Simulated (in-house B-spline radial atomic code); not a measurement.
# Db⁷⁶⁺: excited configurations in jj coupling

Wanted: excitation energies of Db⁷⁶⁺ as differences of total energies (ΔSCF).

The numbers are computed with in-house B-spline radial atomic code version 1 (Dirac-Hartree-Fock, average of configuration, Fermi nucleus, basis-set limit), except any that are marked as measured or tabulated.

### 1 Starting point

| Item | Value |
| --- | --- |
| element | dubnium (Z = 105) |
| charge | +76 |
| electrons | 29 |
| configuration | 1s2 2s2 2p6 3s2 3p6 3d10 4s1 |
| Hamiltonian | Dirac-Coulomb |
| nucleus | Fermi, rms radius 5.960 fm |

Settings, as recorded:

```ini
Z = 105
electrons = 29.0
configuration = 1s2 2s2 2p6 3s2 3p6 3d10 4s1
hamiltonian = dirac
method = hf
spin_polarised = False
nucleus = fermi
rms_radius = 5.959947587995139
mass_number = 268
atomic_mass = 268.125669
speed_of_light = 137.035999084
```

From the earlier run of the reference: total energy -33928.688157 hartree. Levels, eight at most:

```
orbital  occupation  energy (eV)  <r> (bohr)
  2p1/2           2     -36583.7     0.03588
  2p3/2           4     -28960.8     0.04793
  3s1/2           2     -13648.7      0.1172
  3p1/2           2     -13213.1      0.1090
  3p3/2           4     -11298.8      0.1287
  3d3/2           4     -10668.3      0.1100
  3d5/2           6     -10311.1      0.1156
  4s1/2           1     -6774.26      0.2319
```

### 2 1s2 2s2 2p6 3s2 3p6 3d-3 3d+6 4s1 8s1

In configurations, a minus sign after the shell means j = l − 1/2 and a plus sign j = l + 1/2; the count of electrons follows.

Changes to the settings of step 1:

```diff
@@ -2,3 +2,3 @@
 electrons = 29.0
-configuration = 1s2 2s2 2p6 3s2 3p6 3d10 4s1
+configuration = 1s2 2s2 2p6 3s2 3p6 3d-3 3d+6 4s1 8s1
 hamiltonian = dirac
```

Results of the run (chosen fields of its result record, rounded):

```text
{
  "status": "converged",
  "iterations": 10,
  "energy [hartree]": {"total": -33590.3869576, "kinetic": 46518.3745539, "nuclear": -84096.334529, "coulomb": 4356.61419577, "exact_exchange": -369.041178128},
  "breit [hartree]": {"gaunt": 61.93164, "retardation": -6.023509, "frequency_dependence": -1.815708},
  "qed [hartree]": {"self_energy": 61.52403, "uehling": -19.34909, "wichmann_kroll": 1.171105},
  "recoil [hartree]": 0.03965685,
  "total_with_corrections [hartree]": -33492.9088299,
  "orbitals [hartree, bohr; first row names the columns]": [
    ["name", "occ", "eps", "<r>"],
    ["1s1/2", 2.0, -6167.5608, 0.011057],
    ["2s1/2", 2.0, -1388.5611, 0.045322],
    ["2p1/2", 2.0, -1352.6781, 0.035856],
    ["2p3/2", 4.0, -1072.5919, 0.047894],
    ["3s1/2", 2.0, -507.60322, 0.11688],
    ["3p1/2", 2.0, -491.41053, 0.10864],
    ["3p3/2", 4.0, -420.9805, 0.1282],
    ["3d3/2", 3.0, -398.44886, 0.10941],
    ["3d5/2", 6.0, -385.24574, 0.11498],
    ["4s1/2", 1.0, -252.18125, 0.231],
    ["8s1/2", 1.0, -53.894548, 1.0768]
  ],
  "sum_r [bohr^k]": {"-1": 801.3795, "1": 3.665794, "2": 1.644216},
  "energy_minus_base [hartree]": 338.301199,
  "energy_minus_base_with_corrections [hartree]": 337.73611
}
```

Wall time 2.1 s (1 thread, shared host).

energy_minus_base is the energy less that of the reference run.

### 3 1s2 2s2 2p6 3s2 3p-2 3p+3 3d10 4s1 7g-1

Changes to the settings of step 2:

```diff
@@ -2,3 +2,3 @@
 electrons = 29.0
-configuration = 1s2 2s2 2p6 3s2 3p6 3d-3 3d+6 4s1 8s1
+configuration = 1s2 2s2 2p6 3s2 3p-2 3p+3 3d10 4s1 7g-1
 hamiltonian = dirac
```

From the record:

```text
{
  "status": "converged",
  "iterations": 8,
  "energy [hartree]": {"total": -33574.7641745, "kinetic": 46488.4330748, "nuclear": -84078.917146, "coulomb": 4384.06399155, "exact_exchange": -368.344094811},
  "breit [hartree]": {"gaunt": 61.70987, "retardation": -5.953818, "frequency_dependence": -1.716747},
  "qed [hartree]": {"self_energy": 61.32414, "uehling": -19.33582, "wichmann_kroll": 1.17018},
  "recoil [hartree]": 0.03948643,
  "total_with_corrections [hartree]": -33477.5268854,
  "orbitals [hartree, bohr; first row names the columns]": [
    ["name", "occ", "eps", "<r>"],
    ["1s1/2", 2.0, -6167.3059, 0.011056],
    ["2s1/2", 2.0, -1387.324, 0.045321],
    ["2p1/2", 2.0, -1351.9083, 0.035856],
    ["2p3/2", 4.0, -1071.1306, 0.047929],
    ["3s1/2", 2.0, -506.27622, 0.11694],
    ["3p1/2", 2.0, -490.9122, 0.10868],
    ["3p3/2", 3.0, -420.18098, 0.12826],
    ["3d3/2", 4.0, -397.42721, 0.10954],
    ["3d5/2", 6.0, -383.94504, 0.1151],
    ["4s1/2", 1.0, -251.96357, 0.23072],
    ["7g7/2", 1.0, -61.183079, 0.81183]
  ],
  "sum_r [bohr^k]": {"-1": 801.2133, "1": 3.38354, "2": 1.091421},
  "energy_minus_base [hartree]": 353.923983,
  "energy_minus_base_with_corrections [hartree]": 353.118054
}
```

Run time: 0.72 s. Hardware: 1 thread, shared host.

### 4 Run with 1s2 2s2 2p6 3s2 3p6 3d-3 3d+6 4s1 8g-1

Changes to the settings of step 3:

```diff
@@ -2,3 +2,3 @@
 electrons = 29.0
-configuration = 1s2 2s2 2p6 3s2 3p-2 3p+3 3d10 4s1 7g-1
+configuration = 1s2 2s2 2p6 3s2 3p6 3d-3 3d+6 4s1 8g-1
 hamiltonian = dirac
```

From the record:

```text
{
  "status": "converged",
  "iterations": 7,
  "energy [hartree]": {"total": -33583.6295694, "kinetic": 46501.8112887, "nuclear": -84072.3101685, "coulomb": 4355.79533671, "exact_exchange": -368.926026411},
  "breit [hartree]": {"gaunt": 61.89985, "retardation": -6.01887, "frequency_dependence": -1.816258},
  "qed [hartree]": {"self_energy": 61.4888, "uehling": -19.33743, "wichmann_kroll": 1.17046},
  "recoil [hartree]": 0.03964849,
  "total_with_corrections [hartree]": -33486.2033716,
  "orbitals [hartree, bohr; first row names the columns]": [
    ["name", "occ", "eps", "<r>"],
    ["1s1/2", 2.0, -6167.6795, 0.011057],
    ["2s1/2", 2.0, -1388.611, 0.045321],
    ["2p1/2", 2.0, -1352.749, 0.035855],
    ["2p3/2", 4.0, -1072.6456, 0.047892],
    ["3s1/2", 2.0, -507.59749, 0.11687],
    ["3p1/2", 2.0, -491.41802, 0.10864],
    ["3p3/2", 4.0, -420.97745, 0.12819],
    ["3d3/2", 3.0, -398.45729, 0.10941],
    ["3d5/2", 6.0, -385.24816, 0.11497],
    ["4s1/2", 1.0, -252.48051, 0.23054],
    ["8g7/2", 1.0, -46.816729, 1.1015]
  ],
  "sum_r [bohr^k]": {"-1": 801.1504, "1": 3.689914, "2": 1.721975},
  "energy_minus_base [hartree]": 345.058588,
  "energy_minus_base_with_corrections [hartree]": 344.441568
}
```

It took 0.61 s on 1 thread, shared host.

### 5 1s2 2s2 2p6 3s2 3p-2 3p+3 3d10 4s1 8s1

Changes to the settings of step 4:

```diff
@@ -2,3 +2,3 @@
 electrons = 29.0
-configuration = 1s2 2s2 2p6 3s2 3p6 3d-3 3d+6 4s1 8g-1
+configuration = 1s2 2s2 2p6 3s2 3p-2 3p+3 3d10 4s1 8s1
 hamiltonian = dirac
```

From the record:

```text
{
  "status": "converged",
  "iterations": 10,
  "energy [hartree]": {"total": -33567.1422504, "kinetic": 46490.4509489, "nuclear": -84063.5502579, "coulomb": 4374.39199499, "exact_exchange": -368.434936335},
  "breit [hartree]": {"gaunt": 61.73978, "retardation": -5.958057, "frequency_dependence": -1.716261},
  "qed [hartree]": {"self_energy": 61.35964, "uehling": -19.34753, "wichmann_kroll": 1.170828},
  "recoil [hartree]": 0.03946616,
  "total_with_corrections [hartree]": -33469.8543831,
  "orbitals [hartree, bohr; first row names the columns]": [
    ["name", "occ", "eps", "<r>"],
    ["1s1/2", 2.0, -6167.5629, 0.011056],
    ["2s1/2", 2.0, -1387.6506, 0.045321],
    ["2p1/2", 2.0, -1352.2136, 0.035857],
    ["2p3/2", 4.0, -1071.4534, 0.04793],
    ["3s1/2", 2.0, -506.65685, 0.11694],
    ["3p1/2", 2.0, -491.27955, 0.10869],
    ["3p3/2", 3.0, -420.55763, 0.12826],
    ["3d3/2", 4.0, -397.79288, 0.10954],
    ["3d5/2", 6.0, -384.31765, 0.11511],
    ["4s1/2", 1.0, -252.01304, 0.23115],
    ["8s1/2", 1.0, -53.881052, 1.0771]
  ],
  "sum_r [bohr^k]": {"-1": 801.0673, "1": 3.649278, "2": 1.640267},
  "energy_minus_base [hartree]": 361.545907,
  "energy_minus_base_with_corrections [hartree]": 360.790557
}
```

It took 2.1 s on 1 thread, shared host.

### 6 Run with 1s2 2s2 2p6 3s2 3p6 3d-4 3d+5 4s1 6f+1

Changes to the settings of step 5:

```diff
@@ -2,3 +2,3 @@
 electrons = 29.0
-configuration = 1s2 2s2 2p6 3s2 3p-2 3p+3 3d10 4s1 8s1
+configuration = 1s2 2s2 2p6 3s2 3p6 3d-4 3d+5 4s1 6f+1
 hamiltonian = dirac
```

From the record:

```text
{
  "status": "converged",
  "iterations": 8,
  "energy [hartree]": {"total": -33634.6363233, "kinetic": 46580.1798343, "nuclear": -84235.2965657, "coulomb": 4390.13181614, "exact_exchange": -369.651407991},
  "breit [hartree]": {"gaunt": 62.10369, "retardation": -6.025598, "frequency_dependence": -1.806436},
  "qed [hartree]": {"self_energy": 61.45757, "uehling": -19.33591, "wichmann_kroll": 1.170374},
  "recoil [hartree]": 0.03967365,
  "total_with_corrections [hartree]": -33537.0329557,
  "orbitals [hartree, bohr; first row names the columns]": [
    ["name", "occ", "eps", "<r>"],
    ["1s1/2", 2.0, -6166.112, 0.011057],
    ["2s1/2", 2.0, -1387.1695, 0.045326],
    ["2p1/2", 2.0, -1351.523, 0.035871],
    ["2p3/2", 4.0, -1071.021, 0.047891],
    ["3s1/2", 2.0, -506.5247, 0.11692],
    ["3p1/2", 2.0, -490.8712, 0.10865],
    ["3p3/2", 4.0, -419.73102, 0.12828],
    ["3d3/2", 4.0, -397.43914, 0.10947],
    ["3d5/2", 5.0, -384.12134, 0.11505],
    ["4s1/2", 1.0, -251.65909, 0.23067],
    ["6f7/2", 1.0, -84.724567, 0.60207]
  ],
  "sum_r [bohr^k]": {"-1": 802.7026, "1": 3.186181, "2": 0.7602071},
  "energy_minus_base [hartree]": 294.051834,
  "energy_minus_base_with_corrections [hartree]": 293.611984
}
```

It took 0.59 s on 1 thread, shared host.

### 7 Energies above the reference

| net move | configuration | energy above the reference (eV) | with Breit, QED, recoil (eV) | largest <r> (bohr) |
| --- | --- | --- | --- | --- |
| 3d5/2 → 6f7/2 | 1s2 2s2 2p6 3s2 3p6 3d-4 3d+5 4s1 6f+1 | 8001.56 | 7989.59 | 0.602 |
| 3d3/2 → 8s | 1s2 2s2 2p6 3s2 3p6 3d-3 3d+6 4s1 8s1 | 9205.64 | 9190.27 | 1.08 |
| 3d3/2 → 8g7/2 | 1s2 2s2 2p6 3s2 3p6 3d-3 3d+6 4s1 8g-1 | 9389.52 | 9372.73 | 1.10 |
| 3p3/2 → 7g7/2 | 1s2 2s2 2p6 3s2 3p-2 3p+3 3d10 4s1 7g-1 | 9630.76 | 9608.83 | 0.812 |
| 3p3/2 → 8s | 1s2 2s2 2p6 3s2 3p-2 3p+3 3d10 4s1 8s1 | 9838.17 | 9817.61 | 1.08 |

**Reading.** The lowest of them is 3d5/2 → 6f7/2 at 8001.56 eV and the highest 3p3/2 → 8s at 9838.17 eV. Koopmans' estimate of the ionisation threshold is 6774.26 eV; 5 configurations exceed it by over 2 % and could autoionise. Two partly filled shells share a symmetry and can mix in the average, which may lower the energy, for: 3d3/2 → 8s; 3p3/2 → 8s. These are averages over configurations, without correlation, not spectroscopic levels.
